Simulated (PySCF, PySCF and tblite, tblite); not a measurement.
**C₇H₁₄N₂: a path driven as rotation about a bond, and NMR exchange**

How fast is rotation about a bond in C₇H₁₄N₂ (`C/N=C(C)/C=C(\C)NC`), and when do the exchanging lines merge?

Computed with tblite 0.8.0 (tight binding) and PySCF 2.14.0 (DFT, with response routines of our own); each step states its level. Atoms count from 0 throughout.

### Step 1. The starting structure

23 atoms, charge 0, multiplicity 1; geometry from: force field or distance geometry start.

Bonds of the start (Å): C0–H10 1.09, C0–H11 1.09, C0–H9 1.09, C0–N1 1.47, C2–C3 1.50, C2–C4 1.50, C3–H12 1.10, C3–H13 1.09, C3–H14 1.10, C4–C5 1.34, C4–H15 1.08, C5–C6 1.52, C5–N7 1.38, C6–H16 1.10, C6–H17 1.09, C6–H18 1.10, C8–H20 1.08, C8–H21 1.10, C8–H22 1.09, N1–C2 1.29, N7–C8 1.45, N7–H19 1.02.

### Step 2. GFN2-xTB relaxation, start minimum

Job settings and geometry (Å):

```
{"job": {"xc": "GFN2-xTB", "basis": "xTB", "kind": "relax"}, "charge": 0, "multiplicity": 1}
C      3.136400     1.016000     0.060600
N      1.689300     0.928600    -0.177500
C      1.166500    -0.252500    -0.241200
C      1.922600    -1.539600    -0.144800
C     -0.306400    -0.381400    -0.487300
C     -1.263000     0.148000     0.294200
C     -0.919700     0.902200     1.565200
N     -2.618000     0.031200     0.048900
C     -3.216300    -0.300100    -1.234900
H      3.408700     2.074200     0.094200
H      3.695900     0.548700    -0.748000
H      3.408100     0.577200     1.025000
H      1.245500    -2.405200    -0.199600
H      2.660100    -1.613100    -0.948000
H      2.432400    -1.587500     0.830500
H     -0.559500    -0.955400    -1.363500
H     -1.608500     0.616000     2.375100
H     -1.017900     1.971800     1.404700
H      0.085400     0.693800     1.948100
H     -3.176700     0.683100     0.597800
H     -2.906100    -1.278400    -1.578000
H     -2.958700     0.456000    -1.986600
H     -4.304900    -0.306600    -1.125000
```

Started as:

```bash
OMP_NUM_THREADS=1 python ens_run.py task.json out
```

The driver reads the study from task.json and runs its stages one after another.

Standard output:

```text
step      E/eV     max force
  0    -759.94824    1.638
  1    -760.01471    0.985
  2    -760.03399    0.364
  3    -760.04958    0.401
  4    -760.06518    0.213
  5    -760.07041    0.153
  6    -760.07694    0.148
  7    -760.07994    0.127
  8    -760.08262    0.107
  9    -760.08520    0.150
 10    -760.08792    0.174
 11    -760.09022    0.143
 12    -760.09255    0.125
 13    -760.09514    0.155
 14    -760.09791    0.131
 15    -760.10049    0.122
 16    -760.10297    0.126
 17    -760.10563    0.121
 18    -760.10861    0.155
 19    -760.11185    0.134
 20    -760.11529    0.139
 21    -760.11914    0.147
 22    -760.12394    0.203
 23    -760.12944    0.202
 24    -760.13402    0.135
 25    -760.13714    0.109
 26    -760.13947    0.102
 27    -760.14150    0.110
 28    -760.14382    0.094
 29    -760.14647    0.125
 30    -760.14949    0.127
 31    -760.15305    0.168
 32    -760.15724    0.160
 33    -760.16186    0.165
 34    -760.16670    0.179
 35    -760.17157    0.168
 36    -760.17585    0.167
 37    -760.17944    0.152
 38    -760.18318    0.141
 39    -760.18751    0.161
 40    -760.19230    0.157
 41    -760.19566    0.201
 42    -760.20111    0.164
 43    -760.20453    0.138
 44    -760.20706    0.091
 45    -760.20821    0.073
 46    -760.20922    0.068
 47    -760.21017    0.072
 48    -760.21141    0.081
 49    -760.21289    0.101
 50    -760.21465    0.095
 51    -760.21658    0.107
 52    -760.21862    0.113
 53    -760.22078    0.104
 54    -760.22302    0.089
 55    -760.22521    0.091
 56    -760.22746    0.126
 57    -760.23005    0.163
 58    -760.23298    0.152
 59    -760.23623    0.147
 60    -760.23983    0.183
 61    -760.24228    0.204
 62    -760.24661    0.143
 63    -760.25025    0.155
 64    -760.25420    0.144
 65    -760.25634    0.159
 66    -760.25892    0.110
 67    -760.26160    0.124
 68    -760.26399    0.088
 69    -760.26535    0.083
 70    -760.26654    0.098
 71    -760.26764    0.076
 72    -760.26876    0.061
 73    -760.26956    0.054
 74    -760.27024    0.066
 75    -760.27092    0.063
 76    -760.27153    0.055
 77    -760.27203    0.045
 78    -760.27245    0.043
 79    -760.27288    0.045
 80    -760.27340    0.055
 81    -760.27406    0.061
 82    -760.27494    0.064
 83    -760.27601    0.077
 84    -760.27712    0.079
 85    -760.27815    0.075
 86    -760.27913    0.070
 87    -760.27993    0.076
 88    -760.28054    0.082
 89    -760.28115    0.041
 90    -760.28153    0.032
 91    -760.28175    0.035
 92    -760.28207    0.042
 93    -760.28238    0.041
 94    -760.28272    0.044
 95    -760.28311    0.043
 96    -760.28358    0.047
 97    -760.28414    0.044
 98    -760.28471    0.051
 99    -760.28524    0.061
100    -760.28568    0.053
101    -760.28600    0.041
102    -760.28624    0.027
103    -760.28641    0.025
104    -760.28657    0.032
105    -760.28674    0.032
106    -760.28697    0.028
107    -760.28721    0.031
108    -760.28747    0.035
109    -760.28776    0.040
110    -760.28816    0.044
111    -760.28870    0.039
112    -760.28932    0.046
113    -760.28990    0.061
114    -760.29048    0.056
115    -760.29103    0.052
116    -760.29171    0.058
117    -760.29234    0.057
118    -760.29291    0.070
119    -760.29330    0.056
120    -760.29369    0.039
121    -760.29392    0.026
122    -760.29408    0.031
123    -760.29418    0.029
124    -760.29429    0.024
125    -760.29437    0.024
126    -760.29443    0.016
127    -760.29451    0.019
128    -760.29460    0.022
129    -760.29469    0.023
130    -760.29475    0.023
131    -760.29481    0.021
132    -760.29489    0.017
133    -760.29496    0.017
134    -760.29503    0.020
135    -760.29508    0.018
136    -760.29512    0.012
137    -760.29516    0.016
138    -760.29520    0.015
139    -760.29524    0.017
140    -760.29529    0.016
141    -760.29533    0.015
142    -760.29538    0.020
143    -760.29544    0.018
144    -760.29551    0.016
145    -760.29558    0.021
146    -760.29564    0.021
147    -760.29568    0.017
148    -760.29572    0.015
149    -760.29576    0.014
150    -760.29581    0.017
151    -760.29584    0.012
152    -760.29586    0.009
153    -760.29587    0.009
154    -760.29589    0.009
155    -760.29590    0.009
156    -760.29592    0.007
157    -760.29593    0.008
158    -760.29594    0.008
159    -760.29595    0.010
160    -760.29596    0.010
161    -760.29598    0.009
162    -760.29600    0.010
163    -760.29601    0.008
164    -760.29603    0.008
165    -760.29604    0.009
166    -760.29607    0.016
167    -760.29609    0.016
168    -760.29612    0.011
169    -760.29615    0.010
170    -760.29616    0.011
171    -760.29619    0.012
172    -760.29621    0.015
173    -760.29623    0.010
174    -760.29625    0.006
175    -760.29626    0.007
176    -760.29627    0.009
177    -760.29627    0.007
178    -760.29628    0.005
179    -760.29628    0.003
180    -760.29628    0.003
181    -760.29628    0.003
```

Relaxing gained 0.348 eV and moved the atoms by 0.82 Å on average (rms).

### Step 3. Relaxed scan, rotation

Job settings and geometry (Å):

```
{"job": {"xc": "GFN2-xTB", "basis": "xTB", "coordinate": [["t", [1, 2, 4, 5], 0.25], ["t", [1, 2, 4, 15], 0.25], ["t", [3, 2, 4, 5], 0.25], ["t", [3, 2, 4, 15], 0.25]], "kind": "drive"}, "charge": 0, "multiplicity": 1}
C      3.098406     0.643568     0.735195
N      1.674066     0.588705     0.586164
C      1.121710    -0.307321    -0.138886
C      1.919089    -1.354378    -0.885746
C     -0.308908    -0.381963    -0.300819
C     -1.257273     0.403683     0.263068
C     -0.965284     1.551948     1.175038
N     -2.595544     0.185697     0.074063
C     -3.140641    -0.748618    -0.875639
H      3.328688     1.482704     1.392888
H      3.609326     0.799374    -0.222109
H      3.504356    -0.271935     1.181118
H      1.280909    -2.028109    -1.449866
H      2.613311    -0.868480    -1.572204
H      2.510727    -1.938057    -0.179712
H     -0.639283    -1.177122    -0.952729
H     -1.516124     1.440204     2.107875
H     -1.269742     2.488173     0.707136
H      0.102184     1.579306     1.370051
H     -3.201643     0.940841     0.350932
H     -2.801436    -1.759098    -0.640427
H     -2.845343    -0.514506    -1.905510
H     -4.226305    -0.727630    -0.809804
```

Standard output:

```text
point  coordinate     E/eV
  0    103.700     -760.28385
  1    118.400     -760.24402
  2    133.200     -760.17462
  3    148.200     -760.09266
  4    163.400     -760.02233
  5    178.600     -759.97612
  6    194.100     -759.98970
  7    209.300     -760.03118
  8    224.200     -760.07188
  9    239.000     -760.09652
 10    253.800     -760.09732
 11    268.700     -760.08573
```

The highest point is number 5, 7.1 kcal/mol above the first.

### Step 4. Nudged elastic band, leg 1

Changed since step 3:

```diff
@@ -1,2 +1,2 @@
-{"job": {"xc": "GFN2-xTB", "basis": "xTB", "coordinate": [["t", [1, 2, 4, 5], 0.25], ["t", [1, 2, 4, 15], 0.25], ["t", [3, 2, 4, 5], 0.25], ["t", [3, 2, 4, 15], 0.25]], "kind": "drive"}, "charge": 0, "multiplicity": 1}
+{"job": {"xc": "GFN2-xTB", "basis": "xTB", "kind": "neb"}, "charge": 0, "multiplicity": 1}
 C      3.098406     0.643568     0.735195
```

Standard output:

```text
image   E - E0 / eV
  0       0.0000
  1       0.0640
  2       0.2377
  3       0.3037
  4       0.2301
  5       0.1974
  6       0.1879
```

The highest point is number 3, 7.0 kcal/mol above the first.

### Step 5. Saddle search, leg 1

Job settings and geometry (Å):

```
{"job": {"xc": "GFN2-xTB", "basis": "xTB", "kind": "saddle"}, "charge": 0, "multiplicity": 1}
C      3.165021    -0.377462     1.322915
N      1.742594    -0.536213     1.225856
C      1.123453    -0.378625     0.138829
C      1.758082    -0.028860    -1.192591
C     -0.335704    -0.603747     0.118366
C     -1.237193     0.379951     0.042889
C     -0.848234     1.831132     0.036254
N     -2.608267     0.178143     0.042594
C     -3.167717    -1.115293    -0.260482
H      3.399560    -0.144306     2.361816
H      3.572596     0.408448     0.676719
H      3.657641    -1.318580     1.065031
H      1.009384    -0.003032    -1.978851
H      2.254870     0.940024    -1.142274
H      2.511822    -0.776249    -1.441419
H     -0.637731    -1.636511     0.190101
H     -1.450441     2.376229     0.761479
H     -1.013725     2.274051    -0.946886
H      0.197602     1.944926     0.301647
H     -3.129196     0.954813    -0.337210
H     -2.874523    -1.826975     0.511651
H     -2.836775    -1.503423    -1.233281
H     -4.253120    -1.038443    -0.263153
```

Standard output:

```text
step      E/eV     max force
  0    -759.99257   0.0411
  1    -759.99090   0.0761
  2    -759.99235   0.0286
  3    -759.99132   0.0311
  4    -759.99018   0.0670
  5    -759.99078   0.0242
  6    -759.99030   0.0092
  7    -759.98958   0.0264
  8    -759.99003   0.0094
  9    -759.98967   0.0118
 10    -759.98936   0.0138
 11    -759.98918   0.0107
 12    -759.98896   0.0206
 13    -759.98890   0.0343
 14    -759.98890   0.0214
 15    -759.98887   0.0657
 16    -759.98896   0.0132
 17    -759.98904   0.0179
 18    -759.98910   0.0181
 19    -759.98912   0.0046
 20    -759.98913   0.0071
 21    -759.98913   0.0000
lowest wavenumbers (cm-1): -77.9 73.4 80.5 91.0 115.2 132.7
```

Point group C1; 1 imaginary mode, 78i cm⁻¹, carried by C3, C6, N1. Steps downhill from it reached both ends.

### Step 6. Shieldings, start: PBE0/pcSseg-1

Job settings and geometry (Å):

```
{"job": {"kind": "nmr", "xc": "PBE0", "basis": "pcSseg-1", "pop": false}, "charge": 0, "multiplicity": 1}
C      3.098406     0.643568     0.735195
N      1.674066     0.588705     0.586164
C      1.121710    -0.307321    -0.138886
C      1.919089    -1.354378    -0.885746
C     -0.308908    -0.381963    -0.300819
C     -1.257273     0.403683     0.263068
C     -0.965284     1.551948     1.175038
N     -2.595544     0.185697     0.074063
C     -3.140641    -0.748618    -0.875639
H      3.328688     1.482704     1.392888
H      3.609326     0.799374    -0.222109
H      3.504356    -0.271935     1.181118
H      1.280909    -2.028109    -1.449866
H      2.613311    -0.868480    -1.572204
H      2.510727    -1.938057    -0.179712
H     -0.639283    -1.177122    -0.952729
H     -1.516124     1.440204     2.107875
H     -1.269742     2.488173     0.707136
H      0.102184     1.579306     1.370051
H     -3.201643     0.940841     0.350932
H     -2.801436    -1.759098    -0.640427
H     -2.845343    -0.514506    -1.905510
H     -4.226305    -0.727630    -0.809804
```

Standard output:

```text
coarse grid: 18408 points
cycle   1  E = -384.0012013138  dE =  1.143e+00  |g| = 5.476e-01  |ddm| = 4.279e+00
cycle   2  E = -383.9343392213  dE =  6.686e-02  |g| = 7.687e-01  |ddm| = 1.741e+00
cycle   3  E = -384.0746713721  dE = -1.403e-01  |g| = 1.954e-01  |ddm| = 1.184e+00
cycle   4  E = -384.0833698464  dE = -8.698e-03  |g| = 3.743e-02  |ddm| = 2.080e-01
cycle   5  E = -384.0836721927  dE = -3.023e-04  |g| = 1.202e-02  |ddm| = 5.514e-02
cycle   6  E = -384.0837013511  dE = -2.916e-05  |g| = 5.592e-03  |ddm| = 1.719e-02
cycle   7  E = -384.0837087239  dE = -7.373e-06  |g| = 1.247e-03  |ddm| = 5.480e-03
final grid: 175648 points
cycle   8  E = -384.1344051815  dE = -6.778e-05  |g| = 1.010e-02  |ddm| = 5.934e-02
cycle   9  E = -384.1344005864  dE =  4.595e-06  |g| = 1.118e-02  |ddm| = 2.138e-02
cycle  10  E = -384.1344304853  dE = -2.990e-05  |g| = 1.738e-03  |ddm| = 1.100e-02
cycle  11  E = -384.1344311804  dE = -6.951e-07  |g| = 3.216e-04  |ddm| = 1.839e-03
cycle  12  E = -384.1344312041  dE = -2.375e-08  |g| = 9.699e-05  |ddm| = 4.366e-04
cycle  13  E = -384.1344312060  dE = -1.896e-09  |g| = 3.490e-05  |ddm| = 1.049e-04
cycle  14  E = -384.1344312063  dE = -2.524e-10  |g| = 1.016e-05  |ddm| = 3.715e-05
converged SCF energy = -384.1344312063

GIAO shielding tensors (ppm)
atom      isotropic    diamagn.    paramagn.     s11        s22        s33       span
  0 C      147.485     245.403     -97.917    131.599    135.376    175.480     43.881
  1 N      -50.586     331.758    -382.344   -390.821    -28.647    267.709    658.530
  2 C       15.116     254.426    -239.310    -89.357      8.918    125.789    215.146
  3 C      163.972     251.615     -87.643    152.907    155.918    183.093     30.187
  4 C       88.938     259.504    -170.566     15.593    105.128    146.093    130.501
  5 C       27.805     258.239    -230.434    -67.040     11.834    138.620    205.660
  6 C      170.256     250.083     -79.826    155.078    165.234    190.457     35.379
  7 N      168.905     327.162    -158.257    121.148    162.262    223.306    102.158
  8 C      155.666     244.569     -88.903    130.866    152.465    183.667     52.801
  9 H       27.642      28.865      -1.223     23.511     27.634     31.780      8.269
 10 H       28.676      28.891      -0.216     24.983     27.415     33.629      8.646
 11 H       28.689      28.825      -0.136     24.954     27.411     33.702      8.749
 12 H       30.107      31.880      -1.773     25.910     30.493     33.916      8.006
 13 H       29.731      30.148      -0.417     25.840     28.570     34.783      8.943
 14 H       29.733      30.104      -0.371     25.852     28.550     34.798      8.946
 15 H       27.038      37.535     -10.497     23.120     24.528     33.467     10.347
 16 H       30.564      30.953      -0.389     26.383     29.053     36.255      9.872
 17 H       30.619      31.198      -0.580     26.799     28.677     36.380      9.581
 18 H       24.984      31.617      -6.633     15.294     24.274     35.382     20.087
 19 H       28.880      34.744      -5.864     20.323     31.008     35.310     14.987
 20 H       28.756      29.876      -1.120     25.050     26.625     34.593      9.542
 21 H       28.989      29.602      -0.612     25.069     26.543     35.355     10.286
 22 H       28.915      26.747       2.169     24.336     27.287     35.124     10.788
```

It took 34 s on 1 thread of Arm Neoverse V2, shared host; peak memory 1 GiB.

Key values: HOMO -5.42 eV, LUMO -0.19 eV; dipole 2.45 D.

### Step 7. Shieldings, saddle of leg 1: PBE0/pcSseg-1

Job settings and geometry (Å):

```
{"job": {"kind": "nmr", "xc": "PBE0", "basis": "pcSseg-1", "pop": false}, "charge": 0, "multiplicity": 1}
C      3.113347    -0.257339     1.335168
N      1.691431    -0.421672     1.219539
C      1.119427    -0.390110     0.095421
C      1.821072    -0.190265    -1.229592
C     -0.341945    -0.601556     0.032364
C     -1.239331     0.387079     0.041425
C     -0.840784     1.833719     0.111158
N     -2.611962     0.194976     0.038092
C     -3.183145    -1.098306    -0.239128
H      3.369057    -0.317066     2.392748
H      3.446098     0.710303     0.944579
H      3.657693    -1.038112     0.793992
H      1.108786    -0.174694    -2.049399
H      2.377916     0.747213    -1.218542
H      2.538024    -0.995965    -1.391600
H     -0.643399    -1.636326    -0.019391
H     -1.437196     2.348755     0.861894
H     -1.003407     2.323477    -0.850324
H      0.207381     1.923771     0.376653
H     -3.128607     0.970006    -0.351295
H     -2.850172    -1.806335     0.520086
H     -2.902679    -1.489449    -1.226719
H     -4.267605    -1.022105    -0.187127
```

Standard output:

```text
coarse grid: 18408 points
cycle   1  E = -383.9946128014  dE =  1.105e+00  |g| = 5.286e-01  |ddm| = 4.230e+00
cycle   2  E = -383.9682999109  dE =  2.631e-02  |g| = 6.471e-01  |ddm| = 1.385e+00
cycle   3  E = -384.0653622604  dE = -9.706e-02  |g| = 1.406e-01  |ddm| = 7.931e-01
cycle   4  E = -384.0693036226  dE = -3.941e-03  |g| = 4.412e-02  |ddm| = 1.415e-01
cycle   5  E = -384.0696969182  dE = -3.933e-04  |g| = 1.444e-02  |ddm| = 5.322e-02
cycle   6  E = -384.0697425664  dE = -4.565e-05  |g| = 5.381e-03  |ddm| = 1.736e-02
cycle   7  E = -384.0697493282  dE = -6.762e-06  |g| = 9.356e-04  |ddm| = 5.266e-03
final grid: 175648 points
cycle   8  E = -384.1206976396  dE = -7.016e-05  |g| = 9.813e-03  |ddm| = 5.203e-02
cycle   9  E = -384.1206938821  dE =  3.758e-06  |g| = 1.078e-02  |ddm| = 2.032e-02
cycle  10  E = -384.1207216581  dE = -2.778e-05  |g| = 1.710e-03  |ddm| = 1.032e-02
cycle  11  E = -384.1207222997  dE = -6.416e-07  |g| = 3.641e-04  |ddm| = 1.713e-03
cycle  12  E = -384.1207223272  dE = -2.751e-08  |g| = 1.380e-04  |ddm| = 4.464e-04
cycle  13  E = -384.1207223309  dE = -3.705e-09  |g| = 3.978e-05  |ddm| = 1.273e-04
cycle  14  E = -384.1207223312  dE = -3.155e-10  |g| = 1.168e-05  |ddm| = 4.501e-05
converged SCF energy = -384.1207223312

GIAO shielding tensors (ppm)
atom      isotropic    diamagn.    paramagn.     s11        s22        s33       span
  0 C      146.407     246.942    -100.535    130.373    133.372    175.476     45.103
  1 N     -113.426     327.222    -440.648   -497.857   -105.524    263.103    760.960
  2 C        9.781     257.158    -247.377   -101.523      9.685    121.181    222.704
  3 C      164.359     252.529     -88.170    152.870    156.841    183.367     30.497
  4 C       79.794     259.660    -179.866      6.271     88.016    145.095    138.824
  5 C       40.227     258.501    -218.274    -60.074     42.192    138.564    198.638
  6 C      167.761     250.124     -82.363    154.225    159.785    189.272     35.047
  7 N      186.658     325.844    -139.187    151.686    173.826    234.462     82.776
  8 C      154.638     244.723     -90.086    129.166    151.502    183.246     54.080
  9 H       27.371      28.282      -0.910     23.609     26.894     31.611      8.001
 10 H       28.703      29.618      -0.916     25.164     28.055     32.889      7.725
 11 H       28.755      28.765      -0.010     25.044     27.681     33.539      8.495
 12 H       29.706      32.597      -2.891     25.806     30.717     32.594      6.788
 13 H       29.764      31.569      -1.804     27.029     28.168     34.096      7.067
 14 H       29.759      30.460      -0.701     25.841     28.118     35.318      9.476
 15 H       26.726      36.019      -9.293     24.475     25.224     30.479      6.005
 16 H       30.184      30.751      -0.566     26.007     28.394     36.153     10.147
 17 H       30.232      31.466      -1.234     27.320     27.578     35.800      8.481
 18 H       29.719      33.327      -3.608     24.527     30.332     34.297      9.771
 19 H       29.605      34.487      -4.882     20.800     31.152     36.861     16.061
 20 H       28.905      29.851      -0.946     25.170     26.706     34.838      9.668
 21 H       29.191      29.726      -0.535     25.004     27.066     35.504     10.500
 22 H       28.930      26.695       2.235     24.404     27.063     35.323     10.919
```

It took 35 s on 1 thread of Arm Neoverse V2, shared host; peak memory 1 GiB.

This run: HOMO -5.61 eV, LUMO 0.35 eV; dipole 2.74 D.

(Part 1 of 2 ends here.)
